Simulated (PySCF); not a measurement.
# Si₃BH₉: core binding energies at several levels of theory, part 2 of 4

PySCF 2.14.0. Atoms count from 0. The steps go on from the part before.

## (5) Core-electron binding energies: PBE0, X2C

Job settings and geometry (Å):

```
{"job": {"kind": "xps", "xc": "PBE0"}, "charge": 0, "multiplicity": 1}
B     -2.223440     0.468128     0.220062
Si    -1.282884    -1.021326    -0.715919
Si     0.872044    -0.931806     0.252423
Si     1.859252     1.138090    -0.236767
H     -2.119290     1.605401    -0.175237
H     -2.821836     0.274759     1.251735
H     -1.848961    -2.386768    -0.480320
H     -1.087890    -0.812110    -2.186097
H      1.712874    -2.045586    -0.290867
H      0.767357    -1.094535     1.737494
H      3.249917     1.228076     0.305387
H      1.903279     1.337896    -1.718153
H      1.034249     2.230446     0.367656
```

Method: delta-SCF UKS PBE0, pcX-2 on the ionised atom, pcseg-1 elsewhere, spin-free X2C.

Log:

```text
ground state, core basis on atom 0 (B), 144 functions
  cycle   1  E = -899.89837108  |g| = 1.31e-01
  cycle   2  E = -899.90272004  |g| = 6.89e-02
  cycle   3  E = -899.90433903  |g| = 2.94e-02
  cycle   4  E = -899.90470216  |g| = 3.72e-03
  cycle   5  E = -899.90470811  |g| = 7.93e-04
  cycle   6  E = -899.90470843  |g| = 1.59e-04
  E(ground) = -899.90429758 Eh
hole in B 1s of atom 0
  cycle   1  E = -892.28065896  |g| = 1.15e+00
  cycle   2  E = -890.66236650  |g| = 1.76e+00
  cycle   3  E = -892.53379687  |g| = 4.42e-01
  cycle   4  E = -892.64023585  |g| = 3.03e-01
  cycle   5  E = -892.71545637  |g| = 6.16e-02
  cycle   6  E = -892.71968501  |g| = 4.04e-02
  cycle   7  E = -892.72138720  |g| = 2.49e-02
  cycle   8  E = -892.72265200  |g| = 2.18e-02
  cycle   9  E = -892.72342003  |g| = 1.38e-02
  cycle  10  E = -892.72356431  |g| = 3.80e-03
  cycle  11  E = -892.72358019  |g| = 1.07e-03
  cycle  12  E = -892.72358365  |g| = 4.49e-04
  E(ion) = -892.72309590 Eh   <S^2> = 1.2114   hole on atom = 1.000   binding energy = 195.410 eV
ground state, core basis on atom 1 (Si), 155 functions
  cycle   1  E = -899.97542038  |g| = 2.07e-01
  cycle   2  E = -899.97546210  |g| = 1.87e-02
  cycle   3  E = -899.97547196  |g| = 1.16e-02
  cycle   4  E = -899.97549093  |g| = 1.34e-03
  cycle   5  E = -899.97549163  |g| = 1.40e-04
  E(ground) = -899.97525597 Eh
hole in Si 1s of atom 1
  cycle   1  E = -831.12881012  |g| = 4.39e+00
  cycle   2  E = -831.54102580  |g| = 1.89e+00
  cycle   3  E = -832.06586386  |g| = 5.10e-01
  cycle   4  E = -832.20526000  |g| = 1.64e-01
  cycle   5  E = -832.22459300  |g| = 1.35e-02
  cycle   6  E = -832.22469823  |g| = 5.58e-03
  cycle   7  E = -832.22471919  |g| = 8.94e-04
  cycle   8  E = -832.22471976  |g| = 3.03e-04
  E(ion) = -832.22442939 Eh   <S^2> = 0.7520   hole on atom = 1.000   binding energy = 1843.594 eV
hole in Si 2p of atom 1
  cycle   1  E = -895.73668159  |g| = 1.22e+00
  cycle   2  E = -895.75956352  |g| = 9.38e-01
  cycle   3  E = -896.06712942  |g| = 1.31e-01
  cycle   4  E = -896.07950457  |g| = 4.36e-02
  cycle   5  E = -896.08090441  |g| = 6.00e-03
  cycle   6  E = -896.08092832  |g| = 1.20e-03
  cycle   7  E = -896.08092967  |g| = 5.78e-04
  cycle   8  E = -896.08093043  |g| = 1.92e-04
  E(ion) = -896.08067438 Eh   <S^2> = 0.7537   hole on atom = 1.002   binding energy = 105.977 eV
  2p3/2 = 105.744 eV   2p1/2 = 106.361 eV
ground state, core basis on atom 2 (Si), 155 functions
  cycle   1  E = -899.97501976  |g| = 2.07e-01
  cycle   2  E = -899.97505768  |g| = 1.85e-02
  cycle   3  E = -899.97506215  |g| = 1.25e-02
  cycle   4  E = -899.97509078  |g| = 1.90e-03
  cycle   5  E = -899.97509317  |g| = 1.30e-04
  E(ground) = -899.97498241 Eh
hole in Si 1s of atom 2
  cycle   1  E = -831.11557813  |g| = 4.39e+00
  cycle   2  E = -831.46586555  |g| = 1.93e+00
  cycle   3  E = -832.00033480  |g| = 5.77e-01
  cycle   4  E = -832.19082726  |g| = 2.01e-01
  cycle   5  E = -832.22064176  |g| = 1.63e-02
  cycle   6  E = -832.22077246  |g| = 7.12e-03
  cycle   7  E = -832.22081069  |g| = 1.05e-03
  cycle   8  E = -832.22081115  |g| = 3.09e-04
  E(ion) = -832.22061293 Eh   <S^2> = 0.7521   hole on atom = 1.000   binding energy = 1843.690 eV
hole in Si 2p of atom 2
  cycle   1  E = -895.72521286  |g| = 1.22e+00
  cycle   2  E = -895.70473155  |g| = 9.83e-01
  cycle   3  E = -896.05940909  |g| = 1.50e-01
  cycle   4  E = -896.07604036  |g| = 5.07e-02
  cycle   5  E = -896.07795615  |g| = 5.59e-03
  cycle   6  E = -896.07797898  |g| = 1.35e-03
  cycle   7  E = -896.07798080  |g| = 5.01e-04
  cycle   8  E = -896.07798085  |g| = 1.88e-04
  E(ion) = -896.07783175 Eh   <S^2> = 0.7539   hole on atom = 1.002   binding energy = 106.047 eV
  2p3/2 = 105.832 eV   2p1/2 = 106.447 eV
ground state, core basis on atom 3 (Si), 155 functions
  cycle   1  E = -899.97577571  |g| = 2.07e-01
  cycle   2  E = -899.97582739  |g| = 1.98e-02
  cycle   3  E = -899.97584160  |g| = 1.16e-02
  cycle   4  E = -899.97585893  |g| = 1.18e-03
  cycle   5  E = -899.97585991  |g| = 9.62e-05
  E(ground) = -899.97550481 Eh
hole in Si 1s of atom 3
  cycle   1  E = -831.11845089  |g| = 4.38e+00
  cycle   2  E = -831.57096251  |g| = 1.87e+00
  cycle   3  E = -832.07873033  |g| = 4.71e-01
  cycle   4  E = -832.19292695  |g| = 1.50e-01
  cycle   5  E = -832.20906990  |g| = 1.57e-02
  cycle   6  E = -832.20922969  |g| = 5.20e-03
  cycle   7  E = -832.20925313  |g| = 7.02e-04
  cycle   8  E = -832.20925327  |g| = 2.87e-04
  E(ion) = -832.20893239 Eh   <S^2> = 0.7520   hole on atom = 1.000   binding energy = 1844.022 eV
hole in Si 2p of atom 3
  cycle   1  E = -895.72799085  |g| = 1.22e+00
  cycle   2  E = -895.77999910  |g| = 9.04e-01
  cycle   3  E = -896.05593797  |g| = 1.20e-01
  cycle   4  E = -896.06609445  |g| = 4.31e-02
  cycle   5  E = -896.06748080  |g| = 6.92e-03
  cycle   6  E = -896.06751639  |g| = 9.91e-04
  cycle   7  E = -896.06751642  |g| = 4.74e-04
  E(ion) = -896.06718639 Eh   <S^2> = 0.7534   hole on atom = 1.002   binding energy = 106.351 eV
  2p3/2 = 106.141 eV   2p1/2 = 106.756 eV
```

Run time: 47 s. Hardware: 1 thread of Arm Neoverse V1, shared host; peak memory 0.6 GiB.

Binding energies by hole, beside the orbital energy of the ground state; the difference holds orbital relaxation and, for a density functional, its self-interaction error:

| hole | stands for | environment | ΔSCF (eV; 2p as the shell's mean) | −ε (eV) | ⟨S²⟩ |
| --- | --- | --- | --- | --- | --- |
| B1s on B0 | B0 | boron bonded to Si, 2 H | 195.41 (doubtful) | 185.4 | 1.211 |
| Si1s on Si1 | Si1 | silicon bonded to B, Si, 2 H | 1843.59 | 1806.4 | 0.752 |
| Si2p on Si1 | Si1 | silicon bonded to B, Si, 2 H | 105.95 | 99.3 | 0.754 |
| Si1s on Si2 | Si2 | silicon bonded to 2 Si, 2 H | 1843.69 | 1806.7 | 0.752 |
| Si2p on Si2 | Si2 | silicon bonded to 2 Si, 2 H | 106.04 | 99.6 | 0.754 |
| Si1s on Si3 | Si3 | silicon bonded to Si, 3 H | 1844.02 | 1806.7 | 0.752 |
| Si2p on Si3 | Si3 | silicon bonded to Si, 3 H | 106.35 | 99.6 | 0.753 |

Doubtful: the ion did not converge, its hole moved, or its ⟨S²⟩ is well above 0.75.

With the spin-orbit splitting: Si1 2p3/2 105.74, 2p1/2 106.36 eV; Si2 2p3/2 105.83, 2p1/2 106.45 eV; Si3 2p3/2 106.14, 2p1/2 106.76 eV. The table gives each 2p level as the mean over the whole 2p shell (two parts 2p3/2, one part 2p1/2), which differs a little from the single hole in the log.

## (6) X-ray photoelectron lines: PBE, X2C

The job, as its differences from that of step 5:

```diff
@@ -1,2 +1,2 @@
-{"job": {"kind": "xps", "xc": "PBE0"}, "charge": 0, "multiplicity": 1}
+{"job": {"kind": "xps", "xc": "PBE"}, "charge": 0, "multiplicity": 1}
 B     -2.223440     0.468128     0.220062
```

With the program's defaults for keys left out, this is: delta-SCF UKS PBE, pcX-2 on the ionised atom, pcseg-1 elsewhere, spin-free X2C.

Log:

```text
ground state, core basis on atom 0 (B), 144 functions
  cycle   1  E = -899.79331136  |g| = 1.97e-01
  cycle   2  E = -899.79548530  |g| = 1.78e-01
  cycle   3  E = -899.80659892  |g| = 6.77e-02
  cycle   4  E = -899.80864706  |g| = 1.27e-02
  cycle   5  E = -899.80872384  |g| = 2.70e-03
  cycle   6  E = -899.80872475  |g| = 7.83e-04
  cycle   7  E = -899.80872694  |g| = 2.08e-04
  E(ground) = -899.80814753 Eh
hole in B 1s of atom 0
  cycle   1  E = -892.19622503  |g| = 1.16e+00
  cycle   2  E = -889.99295885  |g| = 2.06e+00
  cycle   3  E = -892.43376353  |g| = 4.61e-01
  cycle   4  E = -891.87955156  |g| = 8.08e-01
  cycle   5  E = -892.62823711  |g| = 1.11e-01
  cycle   6  E = -892.60323990  |g| = 2.12e-01
  cycle   7  E = -892.63854743  |g| = 1.00e-01
  cycle   8  E = -892.64682854  |g| = 4.11e-02
  cycle   9  E = -892.64848282  |g| = 1.35e-02
  cycle  10  E = -892.64864219  |g| = 4.02e-03
  cycle  11  E = -892.64863969  |g| = 5.36e-03
  cycle  12  E = -892.64866481  |g| = 7.99e-04
  cycle  13  E = -892.64866585  |g| = 2.85e-04
  E(ion) = -892.64800081 Eh   <S^2> = 1.1381   hole on atom = 1.000   binding energy = 194.838 eV
ground state, core basis on atom 1 (Si), 155 functions
  cycle   1  E = -899.87967553  |g| = 2.65e-01
  cycle   2  E = -899.87970995  |g| = 3.30e-02
  cycle   3  E = -899.87968457  |g| = 2.58e-02
  cycle   4  E = -899.87979737  |g| = 4.92e-03
  cycle   5  E = -899.87980751  |g| = 4.25e-04
  E(ground) = -899.87946246 Eh
hole in Si 1s of atom 1
  cycle   1  E = -831.06422010  |g| = 4.42e+00
  cycle   2  E = -830.80761292  |g| = 2.39e+00
  cycle   3  E = -831.52076559  |g| = 9.21e-01
  cycle   4  E = -832.06000267  |g| = 3.80e-01
  cycle   5  E = -832.16640678  |g| = 6.07e-02
  cycle   6  E = -832.16814332  |g| = 3.33e-02
  cycle   7  E = -832.16898457  |g| = 6.92e-03
  cycle   8  E = -832.16902948  |g| = 1.30e-03
  cycle   9  E = -832.16903054  |g| = 2.96e-04
  E(ion) = -832.16861764 Eh   <S^2> = 0.7515   hole on atom = 1.000   binding energy = 1842.506 eV
hole in Si 2p of atom 1
  cycle   1  E = -895.65041220  |g| = 1.23e+00
  cycle   2  E = -895.27532454  |g| = 1.30e+00
  cycle   3  E = -895.93145802  |g| = 2.72e-01
  cycle   4  E = -895.98853253  |g| = 9.91e-02
  cycle   5  E = -895.99616114  |g| = 2.16e-02
  cycle   6  E = -895.99652082  |g| = 3.47e-03
  cycle   7  E = -895.99652730  |g| = 1.81e-03
  cycle   8  E = -895.99652837  |g| = 2.72e-04
  E(ion) = -895.99606735 Eh   <S^2> = 0.7517   hole on atom = 1.002   binding energy = 105.673 eV
  2p3/2 = 105.498 eV   2p1/2 = 106.123 eV
ground state, core basis on atom 2 (Si), 155 functions
  cycle   1  E = -899.87901547  |g| = 2.65e-01
  cycle   2  E = -899.87901224  |g| = 3.42e-02
  cycle   3  E = -899.87887475  |g| = 3.23e-02
  cycle   4  E = -899.87913159  |g| = 8.61e-03
  cycle   5  E = -899.87916644  |g| = 1.15e-03
  cycle   6  E = -899.87916799  |g| = 2.05e-04
  E(ground) = -899.87900447 Eh
hole in Si 1s of atom 2
  cycle   1  E = -831.04985061  |g| = 4.42e+00
  cycle   2  E = -830.60151323  |g| = 2.47e+00
  cycle   3  E = -830.90113671  |g| = 1.18e+00
  cycle   4  E = -831.90475509  |g| = 5.54e-01
  cycle   5  E = -832.14721266  |g| = 1.58e-01
  cycle   6  E = -832.15956103  |g| = 7.70e-02
  cycle   7  E = -832.16406357  |g| = 1.33e-02
  cycle   8  E = -832.16420815  |g| = 2.24e-03
  cycle   9  E = -832.16420963  |g| = 5.48e-04
  cycle  10  E = -832.16421113  |g| = 1.25e-04
  E(ion) = -832.16394768 Eh   <S^2> = 0.7516   hole on atom = 1.000   binding energy = 1842.621 eV
hole in Si 2p of atom 2
  cycle   1  E = -895.63554544  |g| = 1.23e+00
  cycle   2  E = -895.12909261  |g| = 1.39e+00
  cycle   3  E = -895.90292792  |g| = 3.14e-01
  cycle   4  E = -895.97855636  |g| = 1.27e-01
  cycle   5  E = -895.99112386  |g| = 2.84e-02
  cycle   6  E = -895.99172551  |g| = 5.46e-03
  cycle   7  E = -895.99174691  |g| = 1.94e-03
  cycle   8  E = -895.99174949  |g| = 3.14e-04
  E(ion) = -895.99154375 Eh   <S^2> = 0.7523   hole on atom = 1.002   binding energy = 105.783 eV
  2p3/2 = 105.561 eV   2p1/2 = 106.184 eV
ground state, core basis on atom 3 (Si), 155 functions
  cycle   1  E = -899.88009158  |g| = 2.66e-01
  cycle   2  E = -899.88011550  |g| = 3.55e-02
  cycle   3  E = -899.88005560  |g| = 2.89e-02
  cycle   4  E = -899.88023590  |g| = 7.00e-03
  cycle   5  E = -899.88025440  |g| = 1.16e-03
  cycle   6  E = -899.88025571  |g| = 2.10e-04
  E(ground) = -899.87977117 Eh
hole in Si 1s of atom 3
  cycle   1  E = -831.05432321  |g| = 4.42e+00
  cycle   2  E = -828.93671467  |g| = 2.75e+00
  cycle   3  E = -820.31542017  |g| = 2.74e+00
  cycle   4  E = -832.01620820  |g| = 4.23e-01
  cycle   5  E = -832.03125886  |g| = 3.95e-01
  cycle   6  E = -832.14968425  |g| = 6.93e-02
  cycle   7  E = -832.15378197  |g| = 1.97e-02
  cycle   8  E = -832.15410247  |g| = 6.25e-03
  cycle   9  E = -832.15413111  |g| = 1.23e-03
  cycle  10  E = -832.15413135  |g| = 2.45e-04
  E(ion) = -832.15370074 Eh   <S^2> = 0.7515   hole on atom = 1.000   binding energy = 1842.920 eV
hole in Si 2p of atom 3
  cycle   1  E = -895.63988518  |g| = 1.23e+00
  cycle   2  E = -895.06869265  |g| = 1.39e+00
  cycle   3  E = -895.89393156  |g| = 3.07e-01
  cycle   4  E = -895.97109969  |g| = 1.21e-01
  cycle   5  E = -895.98179471  |g| = 3.27e-02
  cycle   6  E = -895.98262604  |g| = 5.13e-03
  cycle   7  E = -895.98264907  |g| = 2.02e-03
  cycle   8  E = -895.98265030  |g| = 6.30e-04
  cycle   9  E = -895.98265135  |g| = 1.67e-04
  E(ion) = -895.98220616 Eh   <S^2> = 0.7521   hole on atom = 1.002   binding energy = 106.058 eV
  2p3/2 = 105.843 eV   2p1/2 = 106.466 eV
```

Wall time 25 s (1 thread of Arm Neoverse V1, shared host); peak memory 0.53 GiB.

Binding energies by hole, beside the orbital energy of the ground state; the difference holds orbital relaxation and, for a density functional, its self-interaction error:

| hole | stands for | environment | ΔSCF (eV; 2p as the shell's mean) | −ε (eV) | ⟨S²⟩ |
| --- | --- | --- | --- | --- | --- |
| B1s on B0 | B0 | boron bonded to Si, 2 H | 194.84 (doubtful) | 177.8 | 1.138 |
| Si1s on Si1 | Si1 | silicon bonded to B, Si, 2 H | 1842.51 | 1783.2 | 0.751 |
| Si2p on Si1 | Si1 | silicon bonded to B, Si, 2 H | 105.71 | 93.9 | 0.752 |
| Si1s on Si2 | Si2 | silicon bonded to 2 Si, 2 H | 1842.62 | 1783.6 | 0.752 |
| Si2p on Si2 | Si2 | silicon bonded to 2 Si, 2 H | 105.77 | 94.2 | 0.752 |
| Si1s on Si3 | Si3 | silicon bonded to Si, 3 H | 1842.92 | 1783.5 | 0.752 |
| Si2p on Si3 | Si3 | silicon bonded to Si, 3 H | 106.05 | 94.1 | 0.752 |

Doubtful: the ion did not converge, its hole moved, or its ⟨S²⟩ is well above 0.75.

With the spin-orbit splitting: Si1 2p3/2 105.50, 2p1/2 106.12 eV; Si2 2p3/2 105.56, 2p1/2 106.18 eV; Si3 2p3/2 105.84, 2p1/2 106.47 eV. The table gives each 2p level as the mean over the whole 2p shell (two parts 2p3/2, one part 2p1/2), which differs a little from the single hole in the log.

[end of part 2 of 4]
